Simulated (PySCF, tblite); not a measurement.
**C₄H₁₂AsBO₂: geometry, infrared bands and NMR shifts**

Wanted: the infrared bands and NMR shifts of C₄H₁₂AsBO₂ (`C[B@@H-]([AsH3+])COC(C)=O`), by calculation.

Computed with tblite 0.8.0 and PySCF 2.14.0, with density-fitted response routines of our own, on a single molecule in the gas phase. Atoms count from 0, in the outputs and in this text.

**1. Starting geometry**

20 atoms, charge 0, multiplicity 1; geometry from: force field or distance geometry start.

Bonds of the start (Å): C0–B1 1.60, B1–As2 2.05, B1–C3 1.59, C3–O4 1.41, O4–C5 1.39, C5–C6 1.50, C5–O7 1.24, C0–H8 1.09, C0–H9 1.14, C0–H10 1.10, B1–H11 1.17, As2–H12 1.57, As2–H13 1.57, As2–H14 1.55, C3–H15 1.14, C3–H16 1.10, C6–H17 1.10, C6–H18 1.13, C6–H19 1.10.

**2. Relaxing the molecule with GFN2-xTB**

What the job is given:

```
{"job": {"kind": "relax", "xc": "GFN2-xTB", "basis": "xTB"}, "charge": 0, "multiplicity": 1}
C     -1.575100    -1.657000    -0.266500
B     -0.954900    -0.198100    -0.466400
As    -2.548300     1.094000    -0.367500
C     -0.086400     0.119000     0.822100
O      1.287000    -0.156200     0.692900
C      2.115800     0.437800    -0.250800
C      3.569100     0.089700    -0.324600
O      1.674300     1.282000    -1.038300
H     -0.830800    -2.347900     0.141600
H     -2.446500    -1.534300     0.454700
H     -2.030700    -1.990200    -1.214900
H     -0.337300    -0.098200    -1.451900
H     -3.832200     0.349600    -0.872500
H     -2.775600     1.543100     1.121200
H     -2.254100     2.351700    -1.229700
H     -0.469900    -0.562000     1.650500
H     -0.316000     1.151700     1.125700
H      3.723600    -0.973200    -0.551900
H      4.064900     0.331800     0.666600
H      4.017900     0.777300    -1.053200
```

Command:

```sh
$ OMP_NUM_THREADS=1 python probes_run.py task.json out
```

One launch serves the whole session: the jobs run in the order shown.

The program printed:

```text
step      E/eV     max force
  0    -716.83979    3.096
  1    -717.15432    2.526
  2    -717.35977    1.720
  3    -717.58466    1.184
  4    -717.91424    0.926
  5    -717.97411    0.634
  6    -718.05925    0.503
  7    -718.09026    0.554
  8    -718.14564    0.494
  9    -718.18003    0.391
 10    -718.20702    0.298
 11    -718.22458    0.310
 12    -718.24247    0.301
 13    -718.25892    0.336
 14    -718.27111    0.255
 15    -718.27911    0.254
 16    -718.28557    0.238
 17    -718.29050    0.193
 18    -718.29439    0.190
 19    -718.29834    0.172
 20    -718.30226    0.198
 21    -718.30542    0.120
 22    -718.30771    0.105
 23    -718.30981    0.115
 24    -718.31231    0.187
 25    -718.31510    0.181
 26    -718.31760    0.133
 27    -718.31965    0.131
 28    -718.32160    0.096
 29    -718.32363    0.126
 30    -718.32565    0.100
 31    -718.32762    0.120
 32    -718.32970    0.119
 33    -718.33194    0.110
 34    -718.33395    0.095
 35    -718.33536    0.077
 36    -718.33635    0.080
 37    -718.33731    0.080
 38    -718.33842    0.082
 39    -718.33965    0.083
 40    -718.34090    0.078
 41    -718.34209    0.091
 42    -718.34320    0.085
 43    -718.34424    0.083
 44    -718.34537    0.133
 45    -718.34671    0.109
 46    -718.34831    0.085
 47    -718.34936    0.091
 48    -718.35051    0.082
 49    -718.35186    0.102
 50    -718.35370    0.122
 51    -718.35583    0.138
 52    -718.35786    0.104
 53    -718.35996    0.114
 54    -718.36288    0.155
 55    -718.36719    0.209
 56    -718.37317    0.304
 57    -718.38092    0.308
 58    -718.38920    0.260
 59    -718.39818    0.320
 60    -718.40517    0.375
 61    -718.41834    0.346
 62    -718.43904    0.412
 63    -718.45500    0.710
 64    -718.44202    0.816
 65    -718.49664    0.342
 66    -718.51571    0.324
 67    -718.54624    0.435
 68    -718.57547    0.662
 69    -718.61513    0.559
 70    -718.66623    0.343
 71    -718.68724    0.269
 72    -718.69973    0.241
 73    -718.70647    0.237
 74    -718.71341    0.199
 75    -718.71969    0.201
 76    -718.72533    0.163
 77    -718.72933    0.149
 78    -718.73256    0.150
 79    -718.73534    0.143
 80    -718.73827    0.145
 81    -718.74201    0.144
 82    -718.74608    0.133
 83    -718.74980    0.157
 84    -718.75330    0.137
 85    -718.75769    0.171
 86    -718.76433    0.181
 87    -718.77144    0.200
 88    -718.77724    0.162
 89    -718.78179    0.149
 90    -718.78603    0.149
 91    -718.79086    0.157
 92    -718.79639    0.200
 93    -718.80221    0.187
 94    -718.80847    0.171
 95    -718.81317    0.250
 96    -718.82126    0.296
 97    -718.82849    0.240
 98    -718.83860    0.227
 99    -718.84647    0.250
100    -718.85564    0.222
101    -718.86274    0.212
102    -718.86712    0.232
103    -718.87154    0.183
104    -718.87510    0.116
105    -718.87981    0.136
106    -718.88225    0.128
107    -718.88694    0.111
108    -718.88940    0.117
109    -718.89166    0.119
110    -718.89367    0.109
111    -718.89573    0.107
112    -718.89748    0.100
113    -718.89956    0.100
114    -718.90228    0.137
115    -718.90467    0.120
116    -718.90704    0.105
117    -718.90932    0.101
118    -718.91058    0.074
119    -718.91165    0.081
120    -718.91257    0.079
121    -718.91354    0.074
122    -718.91444    0.061
123    -718.91532    0.067
124    -718.91630    0.066
125    -718.91745    0.082
126    -718.91864    0.085
127    -718.91964    0.062
128    -718.92038    0.054
129    -718.92097    0.054
130    -718.92152    0.047
131    -718.92211    0.051
132    -718.92279    0.069
133    -718.92356    0.067
134    -718.92432    0.062
135    -718.92497    0.056
136    -718.92554    0.060
137    -718.92617    0.088
138    -718.92693    0.089
139    -718.92768    0.075
140    -718.92826    0.042
141    -718.92853    0.035
142    -718.92877    0.032
143    -718.92896    0.026
144    -718.92911    0.024
145    -718.92921    0.026
146    -718.92928    0.023
147    -718.92932    0.014
148    -718.92935    0.011
149    -718.92938    0.012
150    -718.92941    0.017
151    -718.92945    0.015
152    -718.92949    0.013
153    -718.92952    0.015
154    -718.92956    0.014
155    -718.92960    0.014
156    -718.92964    0.012
157    -718.92967    0.012
158    -718.92970    0.014
159    -718.92973    0.015
160    -718.92979    0.013
161    -718.92984    0.014
162    -718.92989    0.015
163    -718.92992    0.015
164    -718.92995    0.012
165    -718.92997    0.009
```

Relaxation path: (not every step is listed)

```csv
step,energy from step 0 (eV),largest force (eV/Å)
0,0.0000,3.0964
1,-0.3145,2.5258
2,-0.5200,1.7202
3,-0.7449,1.1837
4,-1.0744,0.9265
5,-1.1343,0.6336
6,-1.2195,0.5030
7,-1.2505,0.5544
8,-1.3058,0.4939
23,-1.4700,0.1154
38,-1.4986,0.0819
53,-1.5202,0.1136
68,-1.7357,0.6622
83,-1.9100,0.1569
98,-1.9988,0.2269
113,-2.0598,0.0996
128,-2.0806,0.0545
143,-2.0892,0.0265
158,-2.0899,0.0136
160,-2.0900,0.0131
161,-2.0901,0.0144
162,-2.0901,0.0154
163,-2.0901,0.0150
164,-2.0902,0.0117
165,-2.0902,0.0087
```

Distances of close pairs at the start and the end, largest changes first:

```csv
bond,before (Å),after (Å),change (Å)
B1–As2,2.054,2.187,+0.134
As2–H13,1.571,1.475,-0.096
O4–C5,1.389,1.305,-0.085
As2–H14,1.553,1.476,-0.077
As2–H12,1.568,1.506,-0.062
C3–H15,1.139,1.091,-0.048
B1–C3,1.586,1.633,+0.047
C6–H18,1.134,1.089,-0.046
```

The final coordinates are the input of the step that follows.

**3. Infrared spectrum with GFN2-xTB**

What the job is given:

```
{"job": {"kind": "ir", "xc": "GFN2-xTB", "basis": "xTB"}, "charge": 0, "multiplicity": 1}
C     -2.237170    -1.671456     0.067211
B     -0.869968    -0.941826    -0.391343
As    -1.538030     1.099929    -0.803385
C      0.197473    -0.822322     0.838303
O      1.547706    -0.479532     0.459593
C      1.766275     0.708220    -0.033773
C      3.214270     0.931950    -0.390855
O      0.912415     1.568618    -0.167534
H     -2.068181    -2.713768     0.328062
H     -2.682734    -1.192711     0.942868
H     -2.986393    -1.659253    -0.726844
H     -0.388786    -1.312374    -1.411937
H     -2.972208     1.236077    -1.241605
H     -1.715103     2.031222     0.326996
H     -1.057381     2.125748    -1.750098
H      0.315461    -1.779934     1.347795
H     -0.139354    -0.087110     1.583756
H      3.649060     0.013792    -0.773674
H      3.756701     1.225124     0.506198
H      3.290802     1.730283    -1.122467
```

The program printed:

```text
mode    cm-1     km/mol
  1     -20.7      0.41
  2      51.1      1.62
  3      90.8      2.87
  4     127.4      1.05
  5     152.2     21.69
  6     174.8      3.71
  7     193.0      0.61
  8     211.7     10.55
  9     249.3      2.58
 10     270.9     18.23
 11     303.8      4.71
 12     329.0      3.86
 13     378.1     16.71
 14     408.1      1.66
 15     458.5     27.95
 16     589.1     17.39
 17     641.5     11.23
 18     751.5     22.98
 19     776.1      0.53
 20     835.7     31.03
 21     878.5    494.94
 22     906.6     12.56
 23     934.5      1.45
 24     961.7     27.54
 25     984.4     35.87
 26     991.4     85.39
 27    1007.1     17.72
 28    1020.9     41.08
 29    1028.7     63.02
 30    1044.5     26.55
 31    1093.3     66.61
 32    1215.4     25.05
 33    1261.5     87.06
 34    1302.5    182.04
 35    1366.7     49.31
 36    1390.9      9.67
 37    1440.5      9.73
 38    1443.7     13.73
 39    1447.0     11.37
 40    1500.0      0.83
 41    1510.9      2.77
 42    1686.8    559.25
 43    1899.2    633.28
 44    2077.4    405.55
 45    2092.4    417.72
 46    2471.9    138.05
 47    2866.6     46.00
 48    2961.3     59.82
 49    2981.0     36.31
 50    2987.4     32.77
 51    3024.1      2.76
 52    3032.6     48.54
 53    3056.2      2.16
 54    3068.8      8.04
```

The strongest bands and the atoms that carry them (share of the mass-weighted mode):

```csv
cm⁻¹,km/mol,atoms
878,494.9,"H13 23 %, H14 22 %, H12 13 %, H8 10 %"
1262,87.1,"H16 32 %, C5 27 %, H15 14 %, C3 11 %"
1302,182.0,"H15 28 %, C5 27 %, O4 20 %, H16 10 %"
1687,559.2,"C5 65 %, O7 32 %"
1899,633.3,H12 98 %
2077,405.6,H14 99 %
2092,417.7,H13 99 %
2472,138.1,H11 92 %
```

**4. Nuclear shieldings: PBE0/pcSseg-1**

The job, as its differences from that of step 3:

```diff
@@ -1,2 +1,2 @@
-{"job": {"kind": "ir", "xc": "GFN2-xTB", "basis": "xTB"}, "charge": 0, "multiplicity": 1}
+{"job": {"kind": "nmr", "xc": "PBE0", "basis": "pcSseg-1"}, "charge": 0, "multiplicity": 1}
 C     -2.237170    -1.671456     0.067211
```

With the program's defaults for keys left out, this is: GIAO PBE0/pcSseg-1 NMR shielding, non-relativistic, gas phase.

The program printed:

```text
coarse grid: 73256 points
cycle   1  E = -2569.6937697508  dE =  1.540e-01  |g| = 1.164e+00  |ddm| = 3.929e+00
cycle   2  E = -2569.4263999515  dE =  2.674e-01  |g| = 1.617e+00  |ddm| = 1.749e+00
cycle   3  E = -2569.8598388896  dE = -4.334e-01  |g| = 3.780e-01  |ddm| = 1.256e+00
cycle   4  E = -2569.8831135306  dE = -2.327e-02  |g| = 1.226e-01  |ddm| = 3.113e-01
cycle   5  E = -2569.8855475322  dE = -2.434e-03  |g| = 3.797e-02  |ddm| = 9.104e-02
cycle   6  E = -2569.8857887366  dE = -2.412e-04  |g| = 6.429e-03  |ddm| = 2.546e-02
cycle   7  E = -2569.8857966611  dE = -7.925e-06  |g| = 1.703e-03  |ddm| = 6.501e-03
final grid: 156000 points
cycle   8  E = -2569.8859064313  dE =  3.907e-07  |g| = 2.257e-03  |ddm| = 4.501e-03
cycle   9  E = -2569.8859051409  dE =  1.290e-06  |g| = 3.363e-03  |ddm| = 4.937e-03
cycle  10  E = -2569.8859075889  dE = -2.448e-06  |g| = 5.832e-04  |ddm| = 2.893e-03
cycle  11  E = -2569.8859076543  dE = -6.544e-08  |g| = 5.291e-05  |ddm| = 4.018e-04
cycle  12  E = -2569.8859076548  dE = -4.657e-10  |g| = 1.313e-05  |ddm| = 3.941e-05
converged SCF energy = -2569.8859076548

GIAO shielding tensors (ppm)
atom      isotropic    diamagn.    paramagn.     s11        s22        s33       span
  0 C      183.895     249.057     -65.162    172.976    185.185    193.523     20.547
  1 B      110.805     185.497     -74.692     93.736    111.578    127.099     33.363
  2 As    1714.029    2877.814   -1163.785   1649.240   1681.000   1811.846    162.606
  3 C      113.267     250.038    -136.772     66.798    108.555    164.448     97.649
  4 O      104.527     401.973    -297.446    -68.309    147.044    234.846    303.155
  5 C        5.487     252.136    -246.649    -78.850     19.415     75.897    154.747
  6 C      162.825     248.909     -86.084    139.602    154.849    194.024     54.422
  7 O      -89.984     408.639    -498.623   -354.120   -174.778    258.948    613.068
  8 H       31.618      29.711       1.906     26.918     28.334     39.601     12.684
  9 H       31.886      30.979       0.907     27.901     30.967     36.789      8.888
 10 H       31.457      29.828       1.629     26.577     29.884     37.909     11.332
 11 H       28.752      30.436      -1.684     27.064     27.655     31.536      4.472
 12 H       28.400      29.837      -1.437     21.014     22.616     41.571     20.558
 13 H       28.026      31.154      -3.128     21.492     23.396     39.189     17.697
 14 H       27.530      30.557      -3.028     19.549     23.010     40.030     20.480
 15 H       27.714      32.117      -4.404     22.529     29.434     31.178      8.650
 16 H       27.602      33.275      -5.673     23.773     28.560     30.473      6.700
 17 H       29.652      28.550       1.102     25.445     29.052     34.459      9.014
 18 H       29.471      26.695       2.776     26.291     27.345     34.778      8.487
 19 H       29.929      28.063       1.867     25.670     28.993     35.124      9.454
```

Wall time 77 s (1 thread of Arm Neoverse N1, shared host); peak memory 0.92 GiB.

The references, computed at this level on geometries of the same kind, shield at (ppm): 1H TMS 31.72, 13C TMS 186.9, 17O H2O 336.1, 11B BF3·OEt2 100.1, 75As AsH3 1989. Their shielding less the atom's gives the shift. The references are single molecules in the gas phase, so shifts against H2O, NH3, PH3, H3PO4 or CFCl3 are not on the usual liquid scales and can be off by tens of ppm. Shifts against hydride references such as AlH4− lie on their own scale. Atoms listed in one row are averaged.

```csv
atoms,environment,σ (ppm),δ (ppm)
C5,ester carbonyl carbon,5.5,181.4
C3,sp3 CH2 bonded to B and O,113.3,73.7
C6,methyl carbon α to a carbonyl,162.8,24.1
C0,methyl carbon bonded to B,183.9,3.0
H16,hydrogen on an sp3 CH2 bonded to B and O,27.60,4.11
H15,hydrogen on an sp3 CH2 bonded to B and O,27.71,4.00
"H12, H13, H14",hydrogen on an arsenic bonded to B,27.99,3.73
H11,"hydrogen on a boron bonded to 2 C, As",28.75,2.97
"H17, H18, H19",hydrogen on a methyl carbon α to a carbonyl,29.68,2.03
"H8, H9, H10",hydrogen on a methyl carbon bonded to B,31.65,0.06
B1,"boron bonded to 2 C, As, H",110.8,-10.7
As2,"arsenic bonded to B, 3 H",1714,275
O7,ester carbonyl oxygen,-90.0,426.1
O4,ester alkoxy oxygen,104.5,231.6
```

The run also stored atomic charges by several schemes (e):

```csv
atoms,Mulliken,IAO,Hirshfeld,ESP fit
C0,-0.49,-0.55,-0.20,-0.75
B1,0.06,-0.18,-0.01,0.49
As2,0.01,0.54,0.31,0.15
C3,-0.09,-0.19,-0.07,-0.20
O4,-0.44,-0.31,-0.09,-0.39
C5,0.42,0.54,0.22,0.85
C6,-0.23,-0.47,-0.12,-0.70
O7,-0.50,-0.52,-0.24,-0.57
```

Mayer bond orders: C0–B1 0.99, B1–As2 0.59, B1–C3 0.92, C3–O4 0.78, O4–C5 1.20, C5–C6 1.01, C5–O7 1.78.

**5. Summary of results**

| quantity | value |
| --- | --- |
| strongest single infrared mode (GFN2-xTB) | 1899 cm⁻¹, 633 km/mol |
| zero-point energy (GFN2-xTB) | 94.3 kcal/mol |
| 13C shifts against TMS (PBE0/pcSseg-1) | 181.4, 73.7, 24.1, 3.0 ppm |
| 1H shifts against TMS (PBE0/pcSseg-1, means over atoms taken as alike) | 4.11, 4.00, 3.73, 2.97, 2.03, 0.06 ppm |
| 11B shifts against BF3·OEt2 (PBE0/pcSseg-1) | -10.7 ppm |
| 75As shifts against AsH3 (PBE0/pcSseg-1) | 275 ppm |
| 17O shifts against H2O (PBE0/pcSseg-1) | 426.1, 231.6 ppm |

In words: Over 165 steps the energy fell by 2.090 eV; of the close pairs, B1–As2 changed most, 2.054 to 2.187 Å. The lowest mode is imaginary (21i cm⁻¹), so the xTB geometry is not a minimum. The strongest single mode, at 1899 cm⁻¹, moves mainly H12. Unscaled tight-binding wavenumbers are off by several per cent, some by more. Its intensities can rank the bands wrongly. At PBE0/pcSseg-1: Shielding is most anisotropic at O7 (span 613 ppm, paramagnetic term -499 ppm). Spin-orbit coupling is left out, which matters for shieldings and couplings at and beside the heavy atoms.
